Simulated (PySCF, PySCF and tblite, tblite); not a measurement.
# C8H11N: conformers and averaged spectra, part 2 of 2

PySCF and tblite. Atoms count from 0.

## 9. Couplings, conformer 1: B3LYP/pcSseg-1+pcJ-1

What the job is given:

```
{"job": {"xc": "B3LYP", "basis": {"default": "pcSseg-1", "H": "pcJ-1"}, "nuclei": ["H", "F", "P", "Si", "B"], "kind": "j"}, "charge": 0, "multiplicity": 1}
C      2.545706     0.295957     1.039921
C      2.122471     0.604178    -0.392301
N      1.099953    -0.259948    -0.921577
C     -0.217098    -0.228858    -0.522426
C     -1.081573    -1.280252    -0.889625
C     -2.424197    -1.258925    -0.537525
C     -2.955703    -0.194237     0.192875
C     -2.108028     0.847217     0.563584
C     -0.758319     0.838144     0.219977
H      2.953815    -0.724185     1.117121
H      3.320925     0.999405     1.382087
H      1.691450     0.366639     1.730102
H      1.779814     1.649982    -0.469740
H      2.993555     0.534854    -1.063629
H      1.415495    -1.148579    -1.285691
H     -0.681897    -2.119916    -1.466249
H     -3.066796    -2.090259    -0.839748
H     -4.011550    -0.180126     0.469843
H     -2.499673     1.690335     1.139083
H     -0.123498     1.669251     0.530882
```

Log:

```text
coarse grid: 16576 points
cycle   1  E = -366.0627671009  dE =  1.225e+00  |g| = 5.127e-01  |ddm| = 3.946e+00
cycle   2  E = -366.0414154420  dE =  2.135e-02  |g| = 5.957e-01  |ddm| = 1.082e+00
cycle   3  E = -366.1342209178  dE = -9.281e-02  |g| = 8.199e-02  |ddm| = 5.891e-01
cycle   4  E = -366.1352006489  dE = -9.797e-04  |g| = 5.354e-02  |ddm| = 1.272e-01
cycle   5  E = -366.1359809306  dE = -7.803e-04  |g| = 6.912e-03  |ddm| = 6.211e-02
cycle   6  E = -366.1359924178  dE = -1.149e-05  |g| = 2.228e-03  |ddm| = 1.011e-02
cycle   7  E = -366.1359935779  dE = -1.160e-06  |g| = 4.930e-04  |ddm| = 2.096e-03
final grid: 159752 points
cycle   8  E = -366.2077231982  dE = -5.224e-05  |g| = 6.725e-03  |ddm| = 4.443e-02
cycle   9  E = -366.2077192432  dE =  3.955e-06  |g| = 7.823e-03  |ddm| = 1.323e-02
cycle  10  E = -366.2077349038  dE = -1.566e-05  |g| = 6.356e-04  |ddm| = 7.278e-03
cycle  11  E = -366.2077349682  dE = -6.440e-08  |g| = 3.927e-04  |ddm| = 9.321e-04
cycle  12  E = -366.2077350068  dE = -3.867e-08  |g| = 6.924e-05  |ddm| = 3.941e-04
cycle  13  E = -366.2077350077  dE = -8.848e-10  |g| = 3.776e-05  |ddm| = 9.444e-05
cycle  14  E = -366.2077350081  dE = -3.770e-10  |g| = 6.198e-06  |ddm| = 3.825e-05
converged SCF energy = -366.2077350081

Indirect spin-spin couplings (Hz)
  i      j    bonds     total        FC       PSO       DSO        SD
  9 H   10 H    2    -14.244   -14.117     2.402    -2.529         -
  9 H   11 H    2    -13.887   -13.795     2.199    -2.291         -
  9 H   12 H    3     15.562    15.963     2.313    -2.714         -
  9 H   13 H    3      5.242     5.350     0.376    -0.484         -
 10 H   11 H    2    -14.334   -14.221     2.324    -2.437         -
 10 H   12 H    3      2.732     2.791     0.245    -0.303         -
 10 H   13 H    3      2.409     2.517     0.373    -0.482         -
 10 H   14 H    4     -0.687    -0.424     1.427    -1.690         -
 11 H   12 H    3      4.358     4.461     0.298    -0.401         -
 11 H   13 H    3     16.025    16.437     2.324    -2.736         -
 11 H   14 H    4     -0.400    -0.154     1.028    -1.273         -
 11 H   19 H    6      0.395     0.028    -1.838     2.205         -
 12 H   13 H    2    -17.439   -17.379     1.681    -1.741         -
 12 H   14 H    3     11.835    12.230     2.929    -3.323         -
 12 H   15 H    5     -0.252    -0.072     0.973    -1.154         -
 12 H   17 H    7     -0.271    -0.123     0.615    -0.763         -
 12 H   19 H    5     -0.243    -0.784    -2.683     3.224         -
 13 H   14 H    3      5.803     5.815     0.029    -0.040         -
 13 H   15 H    5     -0.151    -0.056     0.583    -0.678         -
 13 H   17 H    7     -0.215    -0.051     0.777    -0.942         -
 13 H   19 H    5     -0.308    -0.185     0.812    -0.935         -
 14 H   15 H    4      0.248    -0.123    -1.913     2.284         -
 14 H   18 H    5      0.457     0.704     1.277    -1.524         -
 14 H   19 H    4     -0.750    -0.408     1.829    -2.171         -
 15 H   16 H    3      9.000     9.227     0.017    -0.243         -
 15 H   17 H    4      0.601     0.920     1.446    -1.765         -
 15 H   18 H    5      0.199     0.524     1.470    -1.795         -
 15 H   19 H    4      2.289     2.606     1.549    -1.867         -
 16 H   17 H    3      8.089     8.319     0.210    -0.441         -
 16 H   18 H    4      1.097     1.419     1.509    -1.830         -
 16 H   19 H    5      0.224     0.545     1.435    -1.756         -
 17 H   18 H    3      8.149     8.386     0.189    -0.426         -
 17 H   19 H    4      0.591     0.897     1.398    -1.704         -
 18 H   19 H    3      9.191     9.383    -0.107    -0.085         -
```

Wall time 63 s (1 thread of Arm Neoverse V1, shared host); peak memory 1.2 GiB.

Key values: HOMO -5.38 eV, LUMO -0.12 eV; dipole 1.99 D.

## 10. Couplings, conformer 2: B3LYP/pcSseg-1+pcJ-1

What the job is given:

```
{"job": {"xc": "B3LYP", "basis": {"default": "pcSseg-1", "H": "pcJ-1"}, "nuclei": ["H", "F", "P", "Si", "B"], "kind": "j"}, "charge": 0, "multiplicity": 1}
C     -3.318040    -0.241915     0.303509
C     -2.011189    -0.300134    -0.461562
N     -1.028466     0.561572     0.137543
C      0.258347     0.675474    -0.334234
C      1.226521     1.362625     0.426085
C      2.524773     1.512211    -0.040989
C      2.905131     0.987185    -1.278222
C      1.955555     0.304193    -2.033706
C      0.649417     0.141233    -1.576097
H     -3.713225     0.785301     0.328464
H     -4.073070    -0.889434    -0.164200
H     -3.186601    -0.583126     1.343569
H     -1.653849    -1.349459    -0.517789
H     -2.185828     0.017180    -1.504857
H     -1.147545     0.747427     1.124731
H      0.941444     1.784377     1.394245
H      3.252765     2.049885     0.572174
H      3.926733     1.107649    -1.643477
H      2.232180    -0.119458    -3.002788
H     -0.068731    -0.404663    -2.189207
```

Log:

```text
coarse grid: 16576 points
cycle   1  E = -366.0657331383  dE =  1.234e+00  |g| = 5.075e-01  |ddm| = 3.948e+00
cycle   2  E = -366.0444366594  dE =  2.130e-02  |g| = 5.920e-01  |ddm| = 1.080e+00
cycle   3  E = -366.1358309948  dE = -9.139e-02  |g| = 8.329e-02  |ddm| = 5.872e-01
cycle   4  E = -366.1369089307  dE = -1.078e-03  |g| = 5.245e-02  |ddm| = 1.286e-01
cycle   5  E = -366.1376691124  dE = -7.602e-04  |g| = 6.758e-03  |ddm| = 6.082e-02
cycle   6  E = -366.1376804728  dE = -1.136e-05  |g| = 2.122e-03  |ddm| = 8.593e-03
cycle   7  E = -366.1376814622  dE = -9.895e-07  |g| = 3.706e-04  |ddm| = 1.754e-03
final grid: 159752 points
cycle   8  E = -366.2085618470  dE = -5.572e-05  |g| = 6.710e-03  |ddm| = 4.563e-02
cycle   9  E = -366.2085581185  dE =  3.729e-06  |g| = 7.741e-03  |ddm| = 1.348e-02
cycle  10  E = -366.2085735272  dE = -1.541e-05  |g| = 6.384e-04  |ddm| = 7.351e-03
cycle  11  E = -366.2085735913  dE = -6.411e-08  |g| = 4.006e-04  |ddm| = 9.852e-04
cycle  12  E = -366.2085736295  dE = -3.820e-08  |g| = 7.432e-05  |ddm| = 3.825e-04
cycle  13  E = -366.2085736305  dE = -9.861e-10  |g| = 3.990e-05  |ddm| = 9.854e-05
cycle  14  E = -366.2085736309  dE = -4.264e-10  |g| = 4.825e-06  |ddm| = 3.941e-05
converged SCF energy = -366.2085736309

Indirect spin-spin couplings (Hz)
  i      j    bonds     total        FC       PSO       DSO        SD
  9 H   10 H    2    -14.650   -14.477     2.442    -2.615         -
  9 H   11 H    2    -12.700   -12.566     2.358    -2.492         -
  9 H   12 H    3     15.934    16.346     2.359    -2.771         -
  9 H   13 H    3      5.079     5.191     0.305    -0.417         -
  9 H   14 H    4     -0.163    -0.224    -0.518     0.578         -
 10 H   11 H    2    -15.103   -14.959     2.396    -2.540         -
 10 H   12 H    3      2.780     2.873     0.273    -0.365         -
 10 H   13 H    3      3.428     3.525     0.284    -0.380         -
 10 H   14 H    4     -0.587    -0.348     1.422    -1.661         -
 11 H   12 H    3      5.075     5.201     0.354    -0.480         -
 11 H   13 H    3     15.926    16.342     2.359    -2.775         -
 12 H   13 H    2    -11.758   -11.749     1.652    -1.661         -
 12 H   14 H    3     -0.553    -0.268     1.667    -1.952         -
 12 H   15 H    5     -0.332    -0.180     0.751    -0.903         -
 12 H   17 H    7     -0.481    -0.338     0.581    -0.724         -
 13 H   14 H    3      9.642    10.017     2.848    -3.224         -
 13 H   15 H    5     -0.256    -0.082     0.928    -1.102         -
 13 H   17 H    7     -0.331    -0.186     0.609    -0.754         -
 14 H   15 H    4      0.180    -0.177    -1.855     2.211         -
 14 H   17 H    6     -0.171     0.037     0.988    -1.196         -
 14 H   18 H    5      0.440     0.683     1.256    -1.499         -
 14 H   19 H    4     -0.738    -0.407     1.807    -2.138         -
 15 H   16 H    3      9.009     9.239     0.025    -0.255         -
 15 H   17 H    4      0.603     0.921     1.450    -1.769         -
 15 H   18 H    5      0.217     0.542     1.472    -1.798         -
 15 H   19 H    4      2.250     2.569     1.561    -1.880         -
 16 H   17 H    3      8.077     8.306     0.211    -0.441         -
 16 H   18 H    4      1.080     1.402     1.512    -1.834         -
 16 H   19 H    5      0.211     0.535     1.447    -1.770         -
 17 H   18 H    3      8.192     8.432     0.192    -0.432         -
 17 H   19 H    4      0.605     0.915     1.415    -1.725         -
 18 H   19 H    3      9.100     9.299    -0.064    -0.136         -
```

Wall time 63 s (1 thread of Arm Neoverse V1, shared host); peak memory 1.2 GiB.

Key values: HOMO -5.40 eV, LUMO -0.11 eV; dipole 2.08 D.

## 11. Averages: properties at WP04/pcSseg-1 in chloroform

What the job is given:

```
{"job": {"study": "conf", "smiles": "CCNc1ccccc1", "search": {"seed": 6394, "n_embed": 90, "ff_keep": 18, "window": 3.0, "nmax": 8, "temps": [250, 273.15, 298.15, 323.15, 373.15], "t_ref": 298.15, "order": 0.001, "geom": true}, "level": {"nmr": {"xc": "WP04", "basis": "pcSseg-1", "solvent": "chloroform"}, "sp": {"xc": "PBE0", "basis": "def2-SVPD", "solvent": "chloroform"}, "j": {"xc": "B3LYP", "basis": {"default": "pcSseg-1", "H": "pcJ-1"}, "nuclei": ["H", "F", "P", "Si", "B"], "top": 4}}, "kind": "conf"}, "charge": 0, "multiplicity": 1}
C     -3.318040    -0.241915     0.303509
C     -2.011189    -0.300134    -0.461562
N     -1.028466     0.561572     0.137543
C      0.258347     0.675474    -0.334234
C      1.226521     1.362625     0.426085
C      2.524773     1.512211    -0.040989
C      2.905131     0.987185    -1.278222
C      1.955555     0.304193    -2.033706
C      0.649417     0.141233    -1.576097
H     -3.713225     0.785301     0.328464
H     -4.073070    -0.889434    -0.164200
H     -3.186601    -0.583126     1.343569
H     -1.653849    -1.349459    -0.517789
H     -2.185828     0.017180    -1.504857
H     -1.147545     0.747427     1.124731
H      0.941444     1.784377     1.394245
H      3.252765     2.049885     0.572174
H      3.926733     1.107649    -1.643477
H      2.232180    -0.119458    -3.002788
H     -0.068731    -0.404663    -2.189207
```

Log:

```text
conformer  sym    E(xTB)   E(DFT)   G(298.15 K)  weight  dipole/D
    1     C1      0.000    0.113    0.575   0.2748    2.557
    2     C1      0.432    0.000    0.000   0.7252    2.588

mean shielding (ppm) by class
class atoms           250 K   273.15 K   298.15 K   323.15 K   373.15 K
  0 C  0             155.62    155.635    155.649    155.661    155.679
  1 C  1             131.44    131.447    131.454     131.46    131.469
  2 N  2            158.626    158.639    158.651    158.662    158.677
  3 C  3             19.012      19.02     19.028     19.034     19.045
  4 C  4,8           56.993     56.991     56.989     56.988     56.985
  5 C  5,7            38.09     38.089     38.089     38.088     38.087
  6 C  6              52.34     52.344     52.348     52.351     52.357
  7 H  9,10,11       30.286     30.288     30.289     30.291     30.294
  8 H  12,13         28.632     28.629     28.627     28.625     28.622
  9 H  14            28.184     28.181     28.178     28.176     28.172
 10 H  15,19         25.242     25.242     25.242     25.242     25.241
 11 H  16,18         24.577     24.577     24.577     24.578     24.578
 12 H  17            25.093     25.094     25.094     25.094     25.095
```

It took 4.2 min on 1 thread of Arm Neoverse V1, shared host. This counts the runs that the step sums up.

The search (ETKDG and KDG, MMFF94s, GFN2-xTB) embedded 90 structures, kept 2 distinct ones after the force field and 2 after xTB; 2 were carried on (window 3.0 kcal/mol at the search's own energies). Energies: PBE0/def2-SVPD in chloroform with D3(BJ).

Conformer by conformer (298 K):

| no. | group | mirror pair | ΔE xTB | ΔE DFT | ΔG | weight (%) | μ (D) | C0–C1–N2–C3 (°) | C1–N2–C3–C4 (°) | A, B, C (GHz) |
| --- | --- | --- | --- | --- | --- | --- | --- | --- | --- | --- |
| 1 | C1 | yes | 0.00 | 0.11 | 0.57 | 27.5 | 2.56 | 72 | -167 | 3.79, 1.03, 0.88 |
| 2 | C1 | yes | 0.43 | 0.00 | 0.00 | 72.5 | 2.59 | 178 | -170 | 4.83, 0.89, 0.76 |

Energies in kcal/mol. ΔG holds xTB vibrations and rotation, symmetry numbers and mirror pairs.

Weights (%) by temperature:

| no. | 250 K | 273 K | 298 K | 323 K | 373 K |
| --- | --- | --- | --- | --- | --- |
| 2 | 74.3 | 73.4 | 72.5 | 71.8 | 70.7 |
| 1 | 25.7 | 26.6 | 27.5 | 28.2 | 29.3 |

How the weights hang on the way they are made:

| scheme | 2 | 1 | mean μ (D) |
| --- | --- | --- | --- |
| DFT free energy | 73 | 27 | 2.58 |
| DFT energy, symmetry counted | 55 | 45 | 2.57 |
| DFT energy alone | 55 | 45 | 2.57 |
| xTB energy, symmetry counted | 33 | 67 | 2.57 |
| xTB free energy | 51 | 49 | 2.57 |
| lowest conformer only | 100 | 0 | 2.59 |
| equal weights | 50 | 50 | 2.57 |

Shifts against references run at the same level (15N NH3 249.6, 1H TMS 31.55, 13C TMS 173.1 ppm of shielding), by class of atoms, at 298 K:

| atoms | environment | no. 2 | no. 1 | average |
| --- | --- | --- | --- | --- |
| C3 | aromatic carbon bearing nitrogen | 154.3 | 153.4 | 154.1 |
| C5, C7 | aromatic CH | 135.0 | 135.1 | 135.0 |
| C6 | aromatic CH | 120.9 | 120.4 | 120.8 |
| C4, C8 | aromatic CH | 116.1 | 116.3 | 116.1 |
| C1 | sp3 CH2 bonded to N | 41.9 | 41.1 | 41.7 |
| C0 | methyl carbon | 17.9 | 16.3 | 17.5 |
| H16, H18 | hydrogen on an aromatic CH | 6.98 | 6.96 | 6.97 |
| H17 | hydrogen on an aromatic CH | 6.47 | 6.42 | 6.45 |
| H15, H19 | hydrogen on an aromatic CH | 6.30 | 6.32 | 6.31 |
| H14 | hydrogen on an aniline-type nitrogen | 3.28 | 3.61 | 3.37 |
| H12, H13 | hydrogen on an sp3 CH2 bonded to N | 2.85 | 3.11 | 2.92 |
| H9, H10, H11 | hydrogen on a methyl carbon | 1.32 | 1.10 | 1.26 |
| N2 | aniline-type nitrogen | 91.4 | 89.9 | 91.0 |

Couplings (Hz, B3LYP/pcSseg-1+pcJ-1; one pair named for each class, the eight largest averages at most for each number of bonds), from conformers that hold 100 % of the weight:

| pair | bonds | no. 2 | no. 1 | average |
| --- | --- | --- | --- | --- |
| H9–H10 | 2 | -14.2 | -14.2 | -14.2 |
| H12–H13 | 2 | -11.8 | -17.4 | -13.3 |
| H15–H16 | 3 | 9.1 | 9.1 | 9.1 |
| H16–H17 | 3 | 8.1 | 8.1 | 8.1 |
| H9–H12 | 3 | 8.0 | 7.7 | 8.0 |
| H12–H14 | 3 | 4.5 | 8.8 | 5.7 |
| H15–H19 | 4 | 2.2 | 2.3 | 2.3 |
| H16–H18 | 4 | 1.1 | 1.1 | 1.1 |
| H15–H17 | 4 | 0.6 | 0.6 | 0.6 |

Effective distances for nuclear Overhauser effects, ⟨r⁻⁶⟩^(−1/6) as a mean over all pairs of two classes, so longer than the nearest pair where a class holds remote atoms (Å): H16···H17 2.50; H14···H15 2.60; H9···H12 2.62; H12···H15 2.65; H12···H14 2.70; H15···H16 2.76; H9···H14 2.79; H9···H15 3.92.

## 12. Summary of results

What follows sums up all 2 parts.

| quantity | value |
| --- | --- |
| conformers | 2; the first in weight is no. 2 (C1), 73 % at 298 K |
| root-mean-square dipole | 2.58 D |
| averaged 13C shifts (WP04/pcSseg-1 in chloroform) | 154.1, 135.0, 120.8, 116.1, 41.7, 17.5 ppm |
| averaged 1H shifts (WP04/pcSseg-1 in chloroform) | 6.97, 6.45, 6.31, 3.37, 2.92, 1.26 ppm |

At 298 K conformer 2 holds 73 % of the ensemble (74 % at 250 K, 71 % at 373 K). xTB puts no. 1 lowest, DFT no. 2. Among conformers over 5 %, H14 differs by 0.34 ppm, while the average moves by 0.01 ppm from 250 to 373 K. Among vicinal couplings, H12–H14 differs most between the conformers listed (4.5 for no. 2, 8.8 for no. 1; average 5.7 Hz). Protons on O, N, S or Se exchange and bind to solvent, so their values hold for the lone molecule only.
